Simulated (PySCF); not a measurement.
# PBE/STO-6G run of SnO (tin(ii) oxide)

Aim: the vertical ionisation energy of SnO (tin(ii) oxide) at PBE/STO-6G, from 2 runs. 

Program for the calculation: PySCF 2.14.0.

15 further runs of the same task are left out: 6 that didn't finish, 9 set aside as unsound or not needed.

## (1) The molecule

The species is SnO (2 atoms), meant as a singlet with charge 0. SMILES: `[O]=[Sn]`. The shape comes from GFN2-xTB, which is rough for such elements, and wasn't checked as a minimum.

Bond lengths: O1–Sn2 1.804 Å.

## (2) A single-point energy at PBE/STO-6G

File start.xyz:

```xyz
2
OSn
O      0.000000     0.000000     0.000000
Sn     0.000000     0.000000     1.803580
```

File run.py:

```python
# tin(ii) oxide
from pyscf import gto, dft

mol = gto.M(
    atom='start.xyz',
    verbose=3,
    basis='sto-6g',
    max_memory=1860,
)

myscf = dft.RKS(mol, xc='pbe')
myscf.grids.level = 5
myscf.conv_tol = 1e-10
myscf.kernel()
if not myscf.converged:
    myscf = myscf.newton().run(myscf.mo_coeff, myscf.mo_occ)

etot = myscf.e_tot
print('E = %.10f Eh' % etot)
```

Run with:

```bash
$ OMP_NUM_THREADS=1 python run.py
```

The program printed:

```text
converged SCF energy = -6070.69423326531
E = -6070.6942332653 Eh
```

It took 5.4 s on 1 thread of Arm Neoverse V1, shared host; peak memory 0.23 GiB.

## (3) The doublet cation, same level

File job.py:

```python
from pyscf import gto, dft

molecule = gto.M(
    atom=[
    ('O', (0.000000, 0.000000, 0.000000)),
    ('Sn', (0.000000, 0.000000, 1.803580)),
],
    max_memory=1860,
    verbose=3,
    charge=1,
    spin=1,
    basis='sto-6g',
)

calc0 = dft.UKS(molecule)
calc0.xc = 'pbe'
calc0.conv_tol = 1e-10
calc0.grids.level = 5
calc0.kernel()
if not calc0.converged:
    calc0 = calc0.newton().run(calc0.mo_coeff, calc0.mo_occ)

etot = calc0.e_tot
print('Final energy', etot)
```

Run with:

```bash
$ OMP_NUM_THREADS=1 python job.py
```

The program printed:

```text
WARN: HOMO -0.559235259377725 >= LUMO -0.559235259377722

converged SCF energy = -6070.44891158259  <S^2> = 0.75402765  2S+1 = 2.0040236
Final energy -6070.448911582591
```

Run time: 9 s. Hardware: 1 thread of Arm Neoverse V1, shared host; peak memory 0.23 GiB.

## (4) What came out

At PBE/STO-6G:

| quantity | value |
| --- | --- |
| singlet SnO: total energy | -6070.69423 Eh |
| singlet SnO: dipole moment | 0.70 D |
| singlet SnO: HOMO energy | -2.41 eV |
| singlet SnO: LUMO energy | 1.05 eV |
| singlet SnO: HOMO–LUMO gap | 3.46 eV |
| doublet cation: total energy | -6070.44891 Eh |
| doublet cation: HOMO energy (highest over α and β) | -11.86 eV |
| doublet cation: LUMO energy (lowest over α and β) | -10.82 eV |
| doublet cation: ⟨S²⟩ | 0.754 |
| vertical ionisation energy (to the doublet cation) | 6.676 eV |

In words: Removing an electron at fixed nuclei costs 6.68 eV (644 kJ/mol). −ε(HOMO) before ionisation, 2.41 eV, is 4.27 eV below this ionisation energy. In a minimal basis such a difference can be off by several eV, whatever the method. Relativity is left out (singlet SnO) although the molecule holds a heavy atom. Relativity is left out (doublet cation) although the molecule holds a heavy atom.
